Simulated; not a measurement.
# Ga2AsP: the cell at several levels of theory, part 2 of 2

The system is Ga2AsP, ordered on the wurtzite lattice (Pmn2_1) with 8 atoms a cell, a generated structure that needn't be the ground state.

Plane waves. Earlier steps stand in the parts before.

## (3) r2SCAN: cell and atoms

The cell of step 2 is the starting point.

File input.yaml:

```yaml
crystal:
  lattice:
    - [3.9663104433, 0.0, 0.0]
    - [0.0, 6.865110901, 0.0]
    - [0.0, 0.0, 6.5261525258]
  atoms:
    - { symbol: P, position: [0.0, 0.9205944391, -0.0018139253] }
    - { symbol: As, position: [0.5, 0.413704206, 0.0025372865] }
    - { symbol: P, position: [0.5, 0.0794055609, 0.4981860747] }
    - { symbol: As, position: [0.0, 0.586295794, 0.5025372865] }
    - { symbol: Ga, position: [0.0, 0.9238648527, 0.3675054724] }
    - { symbol: Ga, position: [0.5, 0.4084440369, 0.3817711664] }
    - { symbol: Ga, position: [0.5, 0.0761351473, 0.8675054724] }
    - { symbol: Ga, position: [0.0, 0.5915559631, 0.8817711664] }
kpoints:
  mp_grid: { grid: [6, 4, 4] }
hamiltonian:
  xc: r2scan
scf:
  occupations: { method: fermi_dirac, width: 0.02 }
relax:
  f_tol: 0.005
  cell: {}
```

Command:

```sh
$ dft run input.yaml --threads 4 --pin off --max-ram 6451MiB --backend cpu --events-out ev --progress --plain --runs-dir out
```

What it wrote:

```text
Warning: RAYON_NUM_THREADS=4 ignored (pool sized by the plan → 4); use --threads N
Engine: dft, aarch64-unknown-linux-gnu
Pseudopotentials: kind: paw
Pseudopotential: P, paw, valence charge 5, recommended cutoff 500 eV (meta_gga), P.paw
Pseudopotential: As, paw, valence charge 15, recommended cutoff 500 eV (meta_gga), As.paw
Pseudopotential: Ga, paw, valence charge 13, recommended cutoff 500 eV (meta_gga), Ga.paw
Functional definition: r2SCAN
  parameter k0 = 0.174
  parameter k1 = 0.065
  parameter a1 = 4.9479
  exchange = r2scan_x(k0 = k0, k1 = k1, a1 = a1)
  correlation = r2scan_c
Crystal: 8 atoms, lattice volume = 177.702 Å³
Basis set: ecut = 500 eV, 4505 PW (Γ), exchange–correlation on 120×216×192 points (64 copies of the dense FFT grid, shifted against one another)
Bands: 56, of which v1, the nominal top of the filled ones, is band 46 counted from 1 (45 counted from 0)
Symmetry: 4 space group operations
Space group: Pmn21 (ITA 31), of the structure as read, at distance tolerance 5.6e-5 Å
k-points: 36 of 96 (time reversal used)
Non-local potential: P, projectors of the file, l = 0: 2, l = 1: 2, l = 2: 2
Non-local potential: As, projectors of the file, l = 0: 2, l = 1: 2, l = 2: 3, l = 3: 1
Non-local potential: Ga, projectors of the file, l = 0: 2, l = 1: 2, l = 2: 3, l = 3: 1
PAW form: soft (Blöchl's): semilocal exchange-correlation on the pseudo side does not see the compensation charge
PAW frozen core: P, regenerated for the run's functional (the file was generated under x = pbe(κ = 0.804, μ = 0.2195149727645171), c = pbe(β = 0.06672455060314922))
PAW frozen core: As, regenerated for the run's functional (the file was generated under x = pbe(κ = 0.804, μ = 0.2195149727645171), c = pbe(β = 0.06672455060314922))
PAW frozen core: Ga, regenerated for the run's functional (the file was generated under x = pbe(κ = 0.804, μ = 0.2195149727645171), c = pbe(β = 0.06672455060314922))
PAW one-centre angular grid: P, 302 points (default); XC on 160 Gauss nodes
PAW one-centre angular grid: As, 590 points (default); XC on 160 Gauss nodes
PAW one-centre angular grid: Ga, 590 points (default); XC on 160 Gauss nodes
Initial density: superposition of atomic densities (neutral atoms: chi_scale 0, normalization atom), corrected by the library's trained network
Initial wavefunctions: pseudopotential atomic-orbital guess
Functional: x = r2scan, c = r2scan; τ floored in thin density (d = 2e-4 eV/Å³)
SCF iter   1: F=—  HF=-26412.251331 eV  |F-HF|=—  |Δ(HF+E_count)|=         —  Δρ=8.53e-3  dr2=6.81e-2  dr2_τ=2.00e-2  ethr=1.77e-3  ⟨swp⟩=6.9  Hψ=8004  notcnv=0  defer=2
preconditioner: auto → Resta (q_TF=auto, 2.445 Å⁻¹)  ε∞=3.5  [insulator: Δε(μ)=1.148 eV  Ē_g=14.910 eV  σ=0.020 eV  W_gap=1.00  n_scr=42 (ndim 8)  ℏωp=23.6 eV  f_vac=0.054  D(μ)=0.00/eV (n_scr^D=0)  ε∞_Penn≈3.5]
SCF iter   2: F=—  HF=-26412.278369 eV  |F-HF|=—  |Δ(HF+E_count)|=   2.70e-2  Δρ=2.13e-3  dr2=5.02e-3  dr2_τ=3.12e-4  ethr=7.40e-5  ⟨swp⟩=3.0  Hψ=4388  notcnv=0  defer=164
SCF iter   3: F=—  HF=-26412.276918 eV  |F-HF|=—  |Δ(HF+E_count)|=   1.45e-3  Δρ=1.89e-3  dr2=2.74e-3  dr2_τ=3.41e-5  ethr=5.46e-6  ⟨swp⟩=2.0  Hψ=3341  notcnv=0  defer=92
automatic band count: iteration 3 solves 54 bands in place of 56: the levels show a gap, and the empty bands left out lie too high to hold charge; the band table lists the bands solved (type scf.n_extra_bands for more)
SCF iter   4: F=—  HF=-26412.277327 eV  |F-HF|=—  |Δ(HF+E_count)|=   4.09e-4  Δρ=3.41e-4  dr2=1.67e-4  dr2_τ=3.07e-6  ethr=2.98e-6  ⟨swp⟩=2.7  Hψ=3288  notcnv=0  defer=92
SCF iter   5: F=—  HF=-26412.277322 eV  |F-HF|=—  |Δ(HF+E_count)|=   4.60e-6  Δρ=8.82e-5  dr2=1.31e-5  dr2_τ=4.87e-7  ethr=1.82e-7  ⟨swp⟩=2.0  Hψ=3508  notcnv=0  defer=92
SCF iter   6: F=—  HF=-26412.277363 eV  |F-HF|=—  |Δ(HF+E_count)|=   4.08e-5  Δρ=3.69e-5  dr2=2.97e-6  dr2_τ=9.34e-8  ethr=1.42e-8  ⟨swp⟩=2.1  Hψ=3510  notcnv=0  defer=92
SCF iter   7: F=—  HF=-26412.277365 eV  |F-HF|=—  |Δ(HF+E_count)|=   2.46e-6  Δρ=6.37e-6  dr2=1.11e-7  dr2_τ=1.88e-9  ethr=3.23e-9  ⟨swp⟩=2.0  Hψ=2428  notcnv=0  defer=92
SCF iter   8: F=-26412.277365 eV  HF=-26412.277365 eV  |F-HF|=1.65e-8  |Δ(HF+E_count)|=   7.47e-8  Δρ=2.69e-6  dr2=9.58e-9  dr2_τ=2.45e-10  ethr=1.09e-10  ⟨swp⟩=4.8  Hψ=6698  notcnv=0
SCF 1 converged in 8 iterations: F = -26412.277365 eV  dr2 = 9.58e-9
relax step   1: F+E_penalty+E_count = -26412.27736533 eV  Δ(F+E_penalty+E_count) = +0.000e0 eV  max|allowed force component| = 4.485e-2 eV/Å  Δτ_max = 0.0000 Å  P = -2.569 GPa  Ω = 177.702 Å³  (8 SCF iters, dr2 threshold 1.00e-7 eV, accepted)
Crystal: 8 atoms, lattice volume = 172.280 Å³
Basis set: ecut = 500 eV, 4393 PW (Γ), exchange–correlation on 120×216×192 points (64 copies of the dense FFT grid, shifted against one another)
Initial density: handed on by an earlier stage of this run
Initial wavefunctions: those handed on with the density
iter 1 solved again at ethr=5.03e-6 eV; its pass at ethr=3.10e-3 eV (dr2=4.63e-3 eV) is discarded
SCF iter   1: F=—  HF=-26412.295767 eV  |F-HF|=—  |Δ(HF+E_count)|=         —  Δρ=1.53e-3  dr2=4.68e-3  dr2_τ=8.04e-3  ethr=5.03e-6  ⟨swp⟩=2.2  Hψ=9543  notcnv=0
automatic band count: iteration 1 solves 53 bands in place of 56: the levels show a gap, and the empty bands left out lie too high to hold charge; the band table lists the bands solved (type scf.n_extra_bands for more)
preconditioner: auto → Resta (q_TF=auto, 2.457 Å⁻¹)  ε∞=3.8  [insulator: Δε(μ)=1.251 eV  Ē_g=14.321 eV  σ=0.020 eV  W_gap=1.00  n_scr=42 (ndim 8)  ℏωp=24.0 eV  f_vac=0.042  D(μ)=0.00/eV (n_scr^D=0)  ε∞_Penn≈3.8]
SCF iter   2: F=—  HF=-26412.328639 eV  |F-HF|=—  |Δ(HF+E_count)|=   3.29e-2  Δρ=1.08e-3  dr2=2.39e-3  dr2_τ=1.46e-5  ethr=5.03e-6  ⟨swp⟩=3.1  Hψ=3699  notcnv=0
SCF iter   3: F=—  HF=-26412.328522 eV  |F-HF|=—  |Δ(HF+E_count)|=   1.17e-4  Δρ=4.61e-4  dr2=4.74e-4  dr2_τ=5.72e-6  ethr=2.60e-6  ⟨swp⟩=2.0  Hψ=2410  notcnv=0
SCF iter   4: F=—  HF=-26412.328614 eV  |F-HF|=—  |Δ(HF+E_count)|=   9.20e-5  Δρ=1.88e-4  dr2=3.35e-5  dr2_τ=7.69e-7  ethr=5.15e-7  ⟨swp⟩=2.0  Hψ=3564  notcnv=0
SCF iter   5: F=—  HF=-26412.328593 eV  |F-HF|=—  |Δ(HF+E_count)|=   2.12e-5  Δρ=6.68e-5  dr2=1.17e-5  dr2_τ=1.20e-7  ethr=3.65e-8  ⟨swp⟩=2.0  Hψ=3564  notcnv=0
SCF iter   6: F=—  HF=-26412.328592 eV  |F-HF|=—  |Δ(HF+E_count)|=   8.84e-7  Δρ=4.15e-5  dr2=3.15e-6  dr2_τ=2.45e-8  ethr=1.27e-8  ⟨swp⟩=2.0  Hψ=3204  notcnv=0
SCF iter   7: F=-26412.328592 eV  HF=-26412.328592 eV  |F-HF|=2.17e-7  |Δ(HF+E_count)|=   6.04e-8  Δρ=1.79e-5  dr2=6.50e-7  dr2_τ=4.38e-9  ethr=8.70e-10  ⟨swp⟩=3.3  Hψ=7691  notcnv=0
SCF 2 converged in 7 iterations: F = -26412.328592 eV  dr2 = 6.50e-7
relax step   2: F+E_penalty+E_count = -26412.32859180 eV  Δ(F+E_penalty+E_count) = -5.123e-2 eV  max|allowed force component| = 4.547e-2 eV/Å  Δτ_max = 0.0093 Å  P = -0.294 GPa  Ω = 172.280 Å³  energy of the carried Pulay correction = +1.367e-3 eV  (7 SCF iters, dr2 threshold 8.00e-7 eV, accepted)
Crystal: 8 atoms, lattice volume = 171.572 Å³
Basis set: ecut = 500 eV, 4377 PW (Γ), exchange–correlation on 120×216×192 points (64 copies of the dense FFT grid, shifted against one another)
iter 1 solved again at ethr=3.55e-7 eV; its pass at ethr=3.10e-3 eV (dr2=3.27e-4 eV) is discarded
SCF iter   1: F=—  HF=-26412.327888 eV  |F-HF|=—  |Δ(HF+E_count)|=         —  Δρ=6.51e-4  dr2=3.15e-4  dr2_τ=7.77e-4  ethr=3.55e-7  ⟨swp⟩=2.2  Hψ=8845  notcnv=0
automatic band count: iteration 1 solves 53 bands in place of 56: the levels show a gap, and the empty bands left out lie too high to hold charge; the band table lists the bands solved (type scf.n_extra_bands for more)
preconditioner: auto → Resta (q_TF=auto, 2.459 Å⁻¹)  ε∞=3.8  [insulator: Δε(μ)=1.277 eV  Ē_g=14.329 eV  σ=0.020 eV  W_gap=1.00  n_scr=42 (ndim 8)  ℏωp=24.1 eV  f_vac=0.046  D(μ)=0.00/eV (n_scr^D=0)  ε∞_Penn≈3.8]
SCF iter   2: F=—  HF=-26412.329615 eV  |F-HF|=—  |Δ(HF+E_count)|=   1.73e-3  Δρ=3.84e-4  dr2=1.22e-4  dr2_τ=1.41e-6  ethr=3.42e-7  ⟨swp⟩=2.2  Hψ=3419  notcnv=0
SCF iter   3: F=—  HF=-26412.329657 eV  |F-HF|=—  |Δ(HF+E_count)|=   4.19e-5  Δρ=1.46e-4  dr2=2.61e-5  dr2_τ=1.98e-7  ethr=1.32e-7  ⟨swp⟩=2.2  Hψ=2348  notcnv=0
SCF iter   4: F=—  HF=-26412.329663 eV  |F-HF|=—  |Δ(HF+E_count)|=   6.13e-6  Δρ=3.46e-5  dr2=2.01e-6  dr2_τ=3.58e-8  ethr=2.83e-8  ⟨swp⟩=2.0  Hψ=2955  notcnv=0
SCF iter   5: F=—  HF=-26412.329663 eV  |F-HF|=—  |Δ(HF+E_count)|=   6.16e-7  Δρ=1.53e-5  dr2=4.55e-7  dr2_τ=6.87e-9  ethr=2.19e-9  ⟨swp⟩=2.0  Hψ=3204  notcnv=0
SCF iter   6: F=-26412.329662 eV  HF=-26412.329662 eV  |F-HF|=2.25e-8  |Δ(HF+E_count)|=   9.59e-8  Δρ=4.00e-6  dr2=3.92e-8  dr2_τ=6.91e-10  ethr=2.50e-10  ⟨swp⟩=4.9  Hψ=6924  notcnv=0
SCF 3 converged in 6 iterations: F = -26412.329662 eV  dr2 = 3.92e-8
relax step   3: F+E_penalty+E_count = -26412.32966246 eV  Δ(F+E_penalty+E_count) = -1.071e-3 eV  max|allowed force component| = 1.066e-2 eV/Å  Δτ_max = 0.0056 Å  P = +0.027 GPa  Ω = 171.572 Å³  energy of the carried Pulay correction = +1.548e-3 eV  (6 SCF iters, dr2 threshold 2.30e-7 eV, accepted)
Crystal: 8 atoms, lattice volume = 171.618 Å³
iter 1 solved again at ethr=4.47e-8 eV; its pass at ethr=3.10e-3 eV (dr2=4.11e-5 eV) is discarded
SCF iter   1: F=—  HF=-26412.329489 eV  |F-HF|=—  |Δ(HF+E_count)|=         —  Δρ=2.59e-4  dr2=4.08e-5  dr2_τ=1.16e-4  ethr=4.47e-8  ⟨swp⟩=3.9  Hψ=9292  notcnv=0
automatic band count: iteration 1 solves 53 bands in place of 56: the levels show a gap, and the empty bands left out lie too high to hold charge; the band table lists the bands solved (type scf.n_extra_bands for more)
preconditioner: auto → Resta (q_TF=auto, 2.459 Å⁻¹)  ε∞=3.8  [insulator: Δε(μ)=1.288 eV  Ē_g=14.327 eV  σ=0.020 eV  W_gap=1.00  n_scr=42 (ndim 8)  ℏωp=24.1 eV  f_vac=0.047  D(μ)=0.00/eV (n_scr^D=0)  ε∞_Penn≈3.8]
SCF iter   2: F=—  HF=-26412.329681 eV  |F-HF|=—  |Δ(HF+E_count)|=   1.92e-4  Δρ=1.51e-4  dr2=1.42e-5  dr2_τ=1.25e-7  ethr=4.44e-8  ⟨swp⟩=2.4  Hψ=3223  notcnv=0
SCF iter   3: F=—  HF=-26412.329683 eV  |F-HF|=—  |Δ(HF+E_count)|=   2.69e-6  Δρ=4.57e-5  dr2=1.89e-6  dr2_τ=1.61e-8  ethr=1.54e-8  ⟨swp⟩=2.6  Hψ=2957  notcnv=0
SCF iter   4: F=—  HF=-26412.329719 eV  |F-HF|=—  |Δ(HF+E_count)|=   3.52e-5  Δρ=7.88e-6  dr2=1.11e-7  dr2_τ=9.96e-10  ethr=2.05e-9  ⟨swp⟩=2.6  Hψ=3067  notcnv=0
SCF iter   5: F=—  HF=-26412.329719 eV  |F-HF|=—  |Δ(HF+E_count)|=   1.68e-8  Δρ=3.04e-6  dr2=1.74e-8  dr2_τ=1.60e-10  ethr=1.21e-10  ⟨swp⟩=2.0  Hψ=3564  notcnv=0
SCF iter   6: F=-26412.329719 eV  HF=-26412.329719 eV  |F-HF|=3.64e-12  |Δ(HF+E_count)|=   5.18e-9  Δρ=1.15e-6  dr2=3.05e-9  dr2_τ=2.65e-11  ethr=7.72e-12  ⟨swp⟩=5.0  Hψ=7354  notcnv=0
SCF 4 converged in 6 iterations: F = -26412.329719 eV  dr2 = 3.05e-9
relax step   4: F+E_penalty+E_count = -26412.32971858 eV  Δ(F+E_penalty+E_count) = -5.612e-5 eV  max|allowed force component| = 2.347e-3 eV/Å  Δτ_max = 0.0024 Å  P = +0.005 GPa  Ω = 171.618 Å³  energy of the carried Pulay correction = +1.537e-3 eV  (6 SCF iters, dr2 threshold 7.10e-9 eV, accepted)
Basis set: ecut = 500 eV, 4377 PW (Γ), exchange–correlation on 120×200×192 points (64 copies of the dense FFT grid, shifted against one another)
Initial wavefunctions: pseudopotential atomic-orbital guess (no wavefunctions were taken with the density)
iter 1 solved again at ethr=4.68e-7 eV; its pass at ethr=3.10e-3 eV (dr2=4.31e-4 eV) is discarded
SCF iter   1: F=—  HF=-26412.328328 eV  |F-HF|=—  |Δ(HF+E_count)|=         —  Δρ=4.12e-5  dr2=1.01e-6  dr2_τ=6.29e-7  ethr=4.68e-7  ⟨swp⟩=3.1  Hψ=13498  notcnv=0
preconditioner: auto → Resta (q_TF=auto, 2.459 Å⁻¹)  ε∞=3.6  [insulator: Δε(μ)=1.286 eV  Ē_g=14.916 eV  σ=0.020 eV  W_gap=1.00  n_scr=42 (ndim 8)  ℏωp=24.1 eV  f_vac=0.046  D(μ)=0.00/eV (n_scr^D=0)  ε∞_Penn≈3.6]
SCF iter   2: F=—  HF=-26412.328309 eV  |F-HF|=—  |Δ(HF+E_count)|=   1.89e-5  Δρ=3.04e-5  dr2=7.33e-7  dr2_τ=2.25e-8  ethr=1.10e-9  ⟨swp⟩=2.6  Hψ=3740  notcnv=0
SCF iter   3: F=—  HF=-26412.328309 eV  |F-HF|=—  |Δ(HF+E_count)|=   1.53e-7  Δρ=4.33e-6  dr2=1.94e-8  dr2_τ=2.68e-9  ethr=7.97e-10  ⟨swp⟩=2.0  Hψ=3312  notcnv=0
SCF iter   4: F=—  HF=-26412.328309 eV  |F-HF|=—  |Δ(HF+E_count)|=   6.12e-8  Δρ=1.80e-6  dr2=3.65e-9  dr2_τ=2.91e-11  ethr=2.11e-11  ⟨swp⟩=2.0  Hψ=3312  notcnv=0
SCF iter   5: F=—  HF=-26412.328309 eV  |F-HF|=—  |Δ(HF+E_count)|=   1.29e-9  Δρ=5.64e-7  dr2=1.66e-10  dr2_τ=1.34e-11  ethr=3.97e-12  ⟨swp⟩=2.0  Hψ=3420  notcnv=0
SCF iter   6: F=-26412.328309 eV  HF=-26412.328309 eV  |F-HF|=7.28e-12  |Δ(HF+E_count)|=  2.80e-10  Δρ=2.42e-7  dr2=4.13e-11  dr2_τ=1.34e-12  ethr=1.00e-12  ⟨swp⟩=5.0  Hψ=7545  notcnv=0
SCF 5 converged in 6 iterations: F = -26412.328309 eV  dr2 = 4.13e-11
relax step   5: F+E_penalty+E_count = -26412.32830936 eV  Δ(F+E_penalty+E_count) = +1.409e-3 eV  max|allowed force component| = 2.343e-3 eV/Å  Δτ_max = 0.0000 Å  P = -0.001 GPa  Ω = 171.618 Å³  stress off target by 8.98e-3 GPa  SCF on the basis re-selected at this cell (its energy is not comparable with the rows above)  (6 SCF iters)
basis re-selected at this cell: Δ(F+E_penalty+E_count) = +1.409e-3 eV, ΔP = -0.006 GPa vs the last step (what re-selecting the basis moved, of the pressure what is left beyond the Pulay correction that the steps carried, after the strain that the cell walked since its last selection, with what the two solves' SCF thresholds leave and, on support functions, any second-order correction that the steps lacked; it is no measure of the basis error at this ecutwfc). The dense FFT grid was sized anew with the basis: this SCF ran on 30×50×48 points, the steps before it on 30×54×48, so part of this shift can come from that change (see relax.cell in the input reference). This SCF's stress stands 8.98e-3 GPa from its target on what of the cell is left free (relax.cell.stress_tol is 5.00e-2 GPa) and its largest allowed force component is 2.34e-3 eV/Å (relax.f_tol is 5.00e-3 eV/Å): within both
SCF converged after 6 iterations
Free energy (F): -26412.328309 eV
Harris-Foulkes:  -26412.328309 eV  (|F-HF|=7.28e-12)
Internal energy: -26412.328309 eV  (E = F + TS)
E sigma→0 (E₀):  -26412.328309 eV
Fermi energy:    8.257657 eV
--- Per-component energies (eV) ---
  E_band       = -803.502203
  E_kinetic    = 807.815297
  E_local      = -12786.893965  (includes V_loc(G=0)·N_el)
  E_nonlocal   = 435.251471
  E_hartree    = 6264.277259
  E_xc         = -514.965074
  E_vxc        = -537.135957  (∫ρ·V_xc dr)
  E_paw        = -12864.099984  (= ΣΔE_a)
  E_vpaw       = -1278.103272  (= ΣTr[D̂ρ^β])
  E_aug_tail   = -0.000174  (compensation charges beyond the density's cutoff)
  E_vtau       = 27.010112  (kinetic-family band-sum trace: ∫τ·v_τ [+ j·A + Jᵃ·Aᵃ] dr)
  E_ewald      = -7748.004360
  E_core_change = -5.708779  (= ΣΔE_core)
  E_smearing   = -0.000000  (= −TS)
  E_closure    = 0.000000  (closes the sum)
  Σ components = -26412.328309   (vs F -26412.328309, Δ=0.00e0)
--- Forces (eV/Å), atoms counted from 1 ---
  atom   1  P      0.00000000    -0.00199166     0.00113858
  atom   2  As     0.00000000     0.00210285    -0.00229872
  atom   3  P     -0.00000000     0.00199166     0.00113858
  atom   4  As    -0.00000000    -0.00210285    -0.00229872
  atom   5  Ga     0.00000000     0.00094279    -0.00117998
  atom   6  Ga     0.00000000    -0.00039789     0.00234442
  atom   7  Ga    -0.00000000    -0.00094279    -0.00117998
  atom   8  Ga     0.00000000     0.00039789     0.00234442
  max |Σ_I F_I| component: 8.60e-6 eV/Å
--- Stress (GPa, compression-positive) ---
        0.003092       0.000000       0.000000
        0.000000       0.002780       0.000000
        0.000000       0.000000      -0.008981
  P = ⅓ Tr σ = -0.0010 GPa (-0.010 kbar)
--- Relaxed structure (4 steps of the walk, 4 accepted, 1 SCFs on fresh bases) ---
  F+E_penalty+E_count = -26412.32830936 eV   max|allowed force component| = 2.343e-3 eV/Å   (the final SCF, on the basis selected at the relaxed cell)
  cell:  # Å, volume = 171.6180 Å³
    - [3.918446083297008, 0.0, 0.0]
    - [0.0, 6.7834948044509975, 0.0]
    - [0.0, 0.0, 6.456473698881627]
  atoms:
    - { symbol: P, position: [-7.587065059893105e-37, 0.9202297987396717, -0.0014670431915389213] }
    - { symbol: As, position: [0.5, 0.4138774478956114, 0.0025080726516547164] }
    - { symbol: P, position: [0.5, 0.07977020126032847, 0.4985329568084611] }
    - { symbol: As, position: [-7.587065059893105e-37, 0.5861225521043886, 0.5025080726516546] }
    - { symbol: Ga, position: [-7.587065059893105e-37, 0.9234649533975327, 0.3679605980953678] }
    - { symbol: Ga, position: [0.5, 0.4089926257757661, 0.3809983724445164] }
    - { symbol: Ga, position: [0.5, 0.07653504660246745, 0.8679605980953677] }
    - { symbol: Ga, position: [-7.587065059893105e-37, 0.5910073742242341, 0.8809983724445163] }
```

Run time: 73 s. Hardware: 4 threads of Arm Neoverse V2, shared host; peak memory 0.99 GiB.

Ionic steps:

```tsv
step	energy change (meV/atom)	largest force (eV/Å)	pressure (GPa)	volume (Å³/atom)
1	0.0	0.0449	-2.57	22.213
2	-6.4	0.0455	-0.29	21.535
3	-6.5	0.0107	0.03	21.447
4	-6.5	0.0023	0.01	21.452
5	-6.4	0.0023	0.00	21.452
```

Step 5 solves the same cell on a plane-wave basis chosen anew, so the energy can jump there without a move.

The table lists every geometry solved, with passes on a fresh basis, whose energies don't compare exactly with the rows above.

|  | before | after | change |
| --- | --- | --- | --- |
| a (Å) | 3.966 | 3.918 | -1.21 % |
| b (Å) | 6.865 | 6.783 | -1.19 % |
| c (Å) | 6.526 | 6.456 | -1.07 % |
| volume (Å³/atom) | 22.213 | 21.452 | -3.42 % |
| shortest distance (Å) | 2.383 | 2.359 | -1.03 % |
| space group | Pmn2_1 | Pmn2_1 | same |

## (4) Results

The summary covers parts 1 to 2.

| level | a (Å) | b (Å) | c (Å) | volume (Å³/atom) | space group | SCF geometries |
| --- | --- | --- | --- | --- | --- | --- |
| PBE | 3.966 | 6.865 | 6.526 | 22.213 | Pmn2_1 | 8 |
| r2SCAN | 3.918 | 6.783 | 6.456 | 21.452 | Pmn2_1 | 5 |

In words: From the start to the first minimum the volume moved by +16.1 %. r2SCAN gives the smallest cell and PBE the largest; they differ by 3.5 % in volume, a mean of 1.2 % in length.
